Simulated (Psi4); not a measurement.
# CH5AlO2 (SMILES C[Al](O)O) at PBE/def2-SVP

Aim: the vertical ionisation energy of CH5AlO2 at PBE/def2-SVP, from 2 runs. The job is set up through a Python script.

Program for the calculation: Psi4 1.11.

25 further runs of the same task are left out: 22 that didn't finish, 3 set aside as unsound or not needed. Runs told in other sessions of the task aren't counted.

## (1) Starting point

CH5AlO2 has 9 atoms, charge 0, and is taken as a singlet. SMILES: `C[Al](O)O`. The coordinates come from a PBE0-D4/def2-TZVP relaxation. This is one conformer, not always the lowest.

Bond lengths: C1–Al2 1.933 Å, Al2–O3 1.698 Å, Al2–O4 1.698 Å, C1–H5 1.093 Å, C1–H6 1.092 Å, C1–H7 1.094 Å, O3–H8 0.954 Å, O4–H9 0.955 Å. Some angles: C1–Al2–O3 118.6°, C1–Al2–O4 119.1°, O3–Al2–O4 122.3°, Al2–C1–H5 111.1°, Al2–C1–H6 111.7°, Al2–C1–H7 110.8°, Al2–O3–H8 125.6°, Al2–O4–H9 125.4°, H5–C1–H6 108.4°, H5–C1–H7 106.8°.

## (2) Energy and gradient at PBE/def2-SVP

Input file calc.py:

```python
import psi4

psi4.set_memory(2200000000)
psi4.set_num_threads(1)
psi4.core.set_output_file('psi4.out', False)

m = psi4.geometry("""
0 1
C
Al 1 1.9334
O 2 1.697645 1 118.62451
O 2 1.69786 3 122.31375 1 -179.86856
H 1 1.093231 2 111.09246 3 50.69884
H 1 1.091765 5 108.41267 2 -123.03645
H 1 1.093932 6 107.91429 5 115.273
H 3 0.954455 2 125.58357 4 -0.37238
H 4 0.954573 2 125.38682 3 0.31744
units angstrom
symmetry c1
no_reorient
no_com
""")

psi4.set_options({
    'basis': 'def2-SVP',
    'reference': 'rks',
    'puream': True,
    'e_convergence': 1e-09,
    'd_convergence': 1e-08,
    'scf_type': 'pk',
    'dft_radial_points': 99,
    'dft_spherical_points': 590,
})

e, wfn = psi4.gradient("PBE", return_wfn=True)
psi4.oeprop(wfn, "DIPOLE", "MAYER_INDICES", "LOWDIN_CHARGES", title="PBE")
print('gradient / Eh bohr^-1')
print(e.np.round(6))
print(f'energy = {wfn.energy():.10f} Eh')
```

On the command line:

```bash
python calc.py
```

psi4.out:

```text
gradient() will perform analytic gradient computation.

   => Loading Basis Set <=

    Name: DEF2-SVP
    Role: ORBITAL
    Keyword: BASIS

         ---------------------------------------------------------
                                   SCF
                              RKS Reference
                        1 Threads,   2098 MiB Core
         ---------------------------------------------------------

  ==> Geometry <==

    Molecular point group: c1
    Full point group: C1

    Geometry (in Angstrom), charge = 0, multiplicity = 1:

       Center              X                  Y                   Z               Mass
    ------------   -----------------  -----------------  -----------------  -----------------
         C           -0.001091696343     0.001862656748    -1.927098382823    12.000000000000
         AL          -0.001091696343     0.001862656748     0.006301617177    26.981538530000
         O           -0.001091696343    -1.488292980122     0.819587989822    15.994914619570
         O            0.002200090982     1.485954815205     0.831036852839    15.994914619570
         H           -0.790384416476    -0.644192634764    -2.320523828892     1.007825032230
         H           -0.144894714617     1.006367165630    -2.329891380275     1.007825032230
         H            0.945642078658    -0.384281890122    -2.316038955172     1.007825032230
         H            0.005733829765    -1.603949220626     1.766985157461     1.007825032230
         H            0.008537781884     1.591119486197     1.779778038821     1.007825032230

  Running in c1 symmetry.

  Rotational constants: A =      0.21332  B =      0.18616  C =      0.10126 [cm^-1]
  Rotational constants: A =   6395.07791  B =   5580.83757  C =   3035.70833 [MHz]
  Nuclear repulsion =  158.332905006524697

  Charge       = 0
  Multiplicity = 1
  Electrons    = 40
  Nalpha       = 20
  Nbeta        = 20

  ==> Algorithm <==

  SCF Algorithm Type is PK.
  DIIS enabled.
  MOM disabled.
  Fractional occupation disabled.
  Guess Type is SAD.
  Energy threshold   = 1.00e-09
  Density threshold  = 1.00e-08
  Integral threshold = 1.00e-12

  ==> Primary Basis <==

  Basis Set: DEF2-SVP
    Blend: DEF2-SVP
    Number of shells: 41
    Number of basis functions: 85
    Number of Cartesian functions: 89
    Spherical Harmonics?: true
    Max angular momentum: 2

  ==> DFT Potential <==

   => LibXC <=

    Version 7.1.2

   => Composite Functional: PBE <=

    PBE GGA Exchange-Correlation Functional

    Deriv               =              1
    GGA                 =           TRUE
    Meta                =          FALSE

    Exchange Hybrid     =          FALSE
    MP2 Hybrid          =          FALSE

   => Exchange Functionals <=

    1.0000     XC_GGA_X_PBE

   => Correlation Functionals <=

    1.0000     XC_GGA_C_PBE

   => LibXC Density Thresholds  <==

    XC_GGA_C_PBE:  1.00E-12
    XC_GGA_X_PBE:  1.00E-15

   => Molecular Quadrature <=

    Radial Scheme          =       TREUTLER
    Pruning Scheme         =           NONE
    Nuclear Scheme         =       TREUTLER

    Blocking Scheme        =         OCTREE
    BS radius alpha        =              1
    Pruning alpha          =              1
    Radial Points          =             99
    Spherical Points       =            590
    Total Points           =         500650
    Total Blocks           =           3546
    Max Points             =            256
    Max Functions          =             84
    Weights Tolerance      =       1.00E-15

  ==> Integral Setup <==

  Using in-core PK algorithm.
   Calculation information:
      Number of atoms:                   9
      Number of AO shells:              41
      Number of primitives:             79
      Number of atomic orbitals:        89
      Number of basis functions:        85

      Integral cutoff                 1.00e-12
      Number of threads:                 1

  Performing in-core PK
  Using 13362680 doubles for integral storage.
  We computed 333479 shell quartets total.
  Whereas there are 371091 unique shell quartets.

  ==> DiskJK: Disk-Based J/K Matrices <==

    J tasked:                  Yes
    K tasked:                   No
    wK tasked:                  No
    Memory [MiB]:              688
    Schwarz Cutoff:          1E-12

  Cached 100.0% of DFT collocation blocks in 0.865 [GiB].

  Minimum eigenvalue in the overlap matrix is 1.3560600838E-02.
  Reciprocal condition number of the overlap matrix is 2.5689574413E-03.
    Using symmetric orthogonalization.

  ==> Pre-Iterations <==

  SCF Guess: Superposition of Atomic Densities via on-the-fly atomic UHF (no occupation information).

   -------------------------
    Irrep   Nso     Nmo
   -------------------------
     A         85      85
   -------------------------
    Total      85      85
   -------------------------

  ==> Iterations <==

                        Total Energy        Delta E     RMS |[F,P]|

   @RKS iter SAD:  -432.73321016454776   -4.32733e+02   0.00000e+00
   @RKS iter   1:  -432.76517241388206   -3.19622e-02   1.55792e-02 ADIIS/DIIS
   @RKS iter   2:  -430.85783769654830    1.90733e+00   2.72469e-02 ADIIS/DIIS
   @RKS iter   3:  -433.48473378095235   -2.62690e+00   3.17185e-03 ADIIS/DIIS
   @RKS iter   4:  -433.50382298628853   -1.90892e-02   2.30679e-03 ADIIS/DIIS
   @RKS iter   5:  -433.52373761943221   -1.99146e-02   2.11977e-04 ADIIS/DIIS
   @RKS iter   6:  -433.52387603185701   -1.38412e-04   5.87827e-05 DIIS
   @RKS iter   7:  -433.52388184808206   -5.81623e-06   4.17929e-05 DIIS
   @RKS iter   8:  -433.52388665711942   -4.80904e-06   8.70697e-06 DIIS
   @RKS iter   9:  -433.52388691385755   -2.56738e-07   8.42172e-07 DIIS
   @RKS iter  10:  -433.52388691619774   -2.34019e-09   1.22528e-07 DIIS
   @RKS iter  11:  -433.52388691624378   -4.60432e-11   2.58341e-08 DIIS
   @RKS iter  12:  -433.52388691624549   -1.70530e-12   1.24919e-09 DIIS
  Energy and wave function converged.

  ==> Post-Iterations <==

   Electrons on quadrature grid:
      Ntotal   =   39.9999999174 ; deviation = -8.257e-08

    Orbital Energies [Eh]
    ---------------------

    Doubly Occupied:

       1A    -55.357012     2A    -18.730539     3A    -18.730180
       4A     -9.865584     5A     -3.912839     6A     -2.522899
       7A     -2.517684     8A     -2.514553     9A     -0.864242
      10A     -0.855397    11A     -0.598394    12A     -0.446616
      13A     -0.426916    14A     -0.341457    15A     -0.339053
      16A     -0.296961    17A     -0.269627    18A     -0.260589
      19A     -0.253305    20A     -0.248668

    Virtual:

      21A     -0.022577    22A      0.001746    23A      0.054321
      24A      0.055314    25A      0.099877    26A      0.116834
      27A      0.121917    28A      0.138128    29A      0.165173
      30A      0.197432    31A      0.306197    32A      0.354940
      33A      0.371942    34A      0.373820    35A      0.453305
      36A      0.478651    37A      0.526436    38A      0.571465
      39A      0.602772    40A      0.616859    41A      0.621365
      42A      0.648405    43A      0.650890    44A      0.663724
      45A      0.776338    46A      0.798850    47A      0.851619
      48A      0.919109    49A      0.954276    50A      0.988233
      51A      1.007041    52A      1.079413    53A      1.140338
      54A      1.155696    55A      1.192339    56A      1.317839
      57A      1.330376    58A      1.417191    59A      1.453643
      60A      1.484235    61A      1.680146    62A      1.703808
      63A      1.709878    64A      1.719390    65A      1.806660
      66A      1.887875    67A      1.916398    68A      2.180087
      69A      2.184873    70A      2.194997    71A      2.361564
      72A      2.377605    73A      2.612234    74A      2.621819
      75A      2.622477    76A      2.718158    77A      2.787123
      78A      2.854141    79A      2.856220    80A      2.883662
      81A      2.901612    82A      3.044362    83A      3.097537
      84A      3.606380    85A      3.631994

    Final Occupation by Irrep:
              A
    DOCC [    20 ]
    NA   [    20 ]
    NB   [    20 ]

  @RKS Final Energy:  -433.52388691624549

   => Energetics <=

    Nuclear Repulsion Energy =            158.3329050065246975
    One-Electron Energy =                -914.4899335327507970
    Two-Electron Energy =                 365.5000934467287834
    DFT Exchange-Correlation Energy =     -42.8669518367481572
    Empirical Dispersion Energy =           0.0000000000000000
    VV10 Nonlocal Energy =                  0.0000000000000000
    Total Energy =                       -433.5238869162454876

Computation Completed

Properties will be evaluated at   0.000000,   0.000000,   0.000000 [a0]

Properties computed using the SCF density matrix

 Multipole Moments:

 ------------------------------------------------------------------------------------
     Multipole            Electronic (a.u.)      Nuclear  (a.u.)        Total (a.u.)
 ------------------------------------------------------------------------------------

 L = 1.  Multiply by 2.5417464519 to convert [e a0] to [Debye]
 Dipole X            :         -0.0126992            0.0241119            0.0114127
 Dipole Y            :          0.0234594           -0.0344912           -0.0110318
 Dipole Z            :          3.9565941           -3.2037689            0.7528252
 Magnitude           :                                                    0.7529925

 ------------------------------------------------------------------------------------

	total time  =         10 seconds =       0.17 minutes

         ------------------------------------------------------------
                                   SCF GRAD
         ------------------------------------------------------------

  ==> Geometry <==

    Molecular point group: c1
    Full point group: C1

    Geometry (in Angstrom), charge = 0, multiplicity = 1:

       Center              X                  Y                   Z               Mass
    ------------   -----------------  -----------------  -----------------  -----------------
         C           -0.001091696343     0.001862656748    -1.927098382823    12.000000000000
         AL          -0.001091696343     0.001862656748     0.006301617177    26.981538530000
         O           -0.001091696343    -1.488292980122     0.819587989822    15.994914619570
         O            0.002200090982     1.485954815205     0.831036852839    15.994914619570
         H           -0.790384416476    -0.644192634764    -2.320523828892     1.007825032230
         H           -0.144894714617     1.006367165630    -2.329891380275     1.007825032230
         H            0.945642078658    -0.384281890122    -2.316038955172     1.007825032230
         H            0.005733829765    -1.603949220626     1.766985157461     1.007825032230
         H            0.008537781884     1.591119486197     1.779778038821     1.007825032230

  Nuclear repulsion =  158.332905006524697

  ==> Basis Set <==

  Basis Set: DEF2-SVP
    Blend: DEF2-SVP
    Number of shells: 41
    Number of basis functions: 85
    Number of Cartesian functions: 89
    Spherical Harmonics?: true
    Max angular momentum: 2

  ==> DirectJKGrad: Integral-Direct SCF Gradients <==

    Gradient:                    1
    J tasked:                  Yes
    K tasked:                   No
    wK tasked:                  No
    Integrals threads:           1
    Schwarz Cutoff:          1E-12

  ==> DFT Potential <==

   => LibXC <=

    Version 7.1.2

   => Composite Functional: PBE <=

    PBE GGA Exchange-Correlation Functional

    Deriv               =              1
    GGA                 =           TRUE
    Meta                =          FALSE

    Exchange Hybrid     =          FALSE
    MP2 Hybrid          =          FALSE

   => Exchange Functionals <=

    1.0000     XC_GGA_X_PBE

   => Correlation Functionals <=

    1.0000     XC_GGA_C_PBE

   => LibXC Density Thresholds  <==

    XC_GGA_C_PBE:  1.00E-12
    XC_GGA_X_PBE:  1.00E-15

   => Molecular Quadrature <=

    Radial Scheme          =       TREUTLER
    Pruning Scheme         =           NONE
    Nuclear Scheme         =       TREUTLER

    Blocking Scheme        =         OCTREE
    BS radius alpha        =              1
    Pruning alpha          =              1
    Radial Points          =             99
    Spherical Points       =            590
    Total Points           =         500650
    Total Blocks           =           3546
    Max Points             =            256
    Max Functions          =             84
    Weights Tolerance      =       1.00E-15

  -Total Gradient:
     Atom            X                  Y                   Z
    ------   -----------------  -----------------  -----------------
       1        0.000115417466    -0.000185592151    -0.007080819587
       2       -0.000059849630     0.000077657803     0.009027638722
       3        0.000110477519     0.009238501792     0.007624487583
       4        0.000077669961    -0.009335746771     0.007695199302
       5        0.007776113299     0.006204412809     0.003635571739
       6        0.001433693858    -0.009856353596     0.003981480289
       7       -0.009247989480     0.003656512309     0.003433453098
       8       -0.000104733685     0.002946255042    -0.014150049750
       9       -0.000101855773    -0.002749897668    -0.014179914112

	total time  =          3 seconds =       0.05 minutes

Properties will be evaluated at   0.000000,   0.000000,   0.000000 [a0]

Properties computed using the PBE density matrix

 Multipole Moments:

 ------------------------------------------------------------------------------------
     Multipole            Electronic (a.u.)      Nuclear  (a.u.)        Total (a.u.)
 ------------------------------------------------------------------------------------

 L = 1.  Multiply by 2.5417464519 to convert [e a0] to [Debye]
 Dipole X            :         -0.0126992            0.0241119            0.0114127
 Dipole Y            :          0.0234594           -0.0344912           -0.0110318
 Dipole Z            :          3.9565941           -3.2037689            0.7528252
 Magnitude           :                                                    0.7529925

 ------------------------------------------------------------------------------------
  Lowdin Charges: (a.u.)
   Center  Symbol    Alpha    Beta     Spin     Total
       1     C     3.15412  3.15412  0.00000 -0.30824
       2    AL     6.28770  6.28770  0.00000  0.42460
       3     O     4.09979  4.09979  0.00000 -0.19959
       4     O     4.09941  4.09941  0.00000 -0.19881
       5     H     0.47741  0.47741  0.00000  0.04519
       6     H     0.47777  0.47777  0.00000  0.04446
       7     H     0.47732  0.47732  0.00000  0.04536
       8     H     0.46328  0.46328  0.00000  0.07345
       9     H     0.46321  0.46321  0.00000  0.07358

  Total alpha = 20.00000, Total beta = 20.00000, Total charge = -0.00000

  Mayer Bond Indices:

  Irrep: 1 Size: 9 x 9

                 1                   2                   3                   4                   5

    1     0.00000000000000     0.96931744410288     0.00048263293908     0.00058110062857     0.96016421301144
    2     0.96931744410288     0.00000000000000     1.20067455074661     1.19991770135583     0.01723811441671
    3     0.00048263293908     1.20067455074661     0.00000000000000     0.02170347958163    -0.00070270007971
    4     0.00058110062857     1.19991770135583     0.02170347958163     0.00000000000000     0.00164885630479
    5     0.96016421301144     0.01723811441671    -0.00070270007971     0.00164885630479     0.00000000000000
    6     0.96006582498550     0.01534545093469     0.00163741616331    -0.00099617827462     0.00089627998158
    7     0.96024809920392     0.01789970723283    -0.00021518963063     0.00132322916309     0.00166339519857
    8     0.00899515311518     0.03596389125761     0.96338745064518    -0.00549908592109    -0.00008422021347
    9     0.00877848593581     0.03578022981676    -0.00586333085778     0.96352685365570     0.00035389370981

                 6                   7                   8                   9

    1     0.96006582498550     0.96024809920392     0.00899515311518     0.00877848593581
    2     0.01534545093469     0.01789970723283     0.03596389125761     0.03578022981676
    3     0.00163741616331    -0.00021518963063     0.96338745064518    -0.00586333085778
    4    -0.00099617827462     0.00132322916309    -0.00549908592109     0.96352685365570
    5     0.00089627998158     0.00166339519857    -0.00008422021347     0.00035389370981
    6     0.00000000000000     0.00110497705737     0.00050202577276     0.00004540108241
    7     0.00110497705737     0.00000000000000    -0.00005880720048     0.00024212006217
    8     0.00050202577276    -0.00005880720048     0.00000000000000    -0.00069567622855
    9     0.00004540108241     0.00024212006217    -0.00069567622855     0.00000000000000

  Atomic Valences:

 #  #
 Irrep: 1
      1:    3.868632953922373
      2:    3.492137089863932
      3:    2.181104309507687
      4:    2.182205956493899
      5:    0.981177832329728
      6:    0.978601197702993
      7:    0.982207531086846
      8:    1.002510731227150
      9:    1.002167977176325
```

The script printed:

```text
gradient / Eh bohr^-1
[[ 1.150e-04 -1.860e-04 -7.081e-03]
 [-6.000e-05  7.800e-05  9.028e-03]
 [ 1.100e-04  9.239e-03  7.624e-03]
 [ 7.800e-05 -9.336e-03  7.695e-03]
 [ 7.776e-03  6.204e-03  3.636e-03]
 [ 1.434e-03 -9.856e-03  3.981e-03]
 [-9.248e-03  3.657e-03  3.433e-03]
 [-1.050e-04  2.946e-03 -1.415e-02]
 [-1.020e-04 -2.750e-03 -1.418e-02]]
energy = -433.5238869162 Eh
```

Run time: 14 s. Hardware: 1 thread of Intel Xeon 6975P-C (Granite Rapids), shared host; peak memory 1.2 GiB.

(Continued in part 2 of 2.)
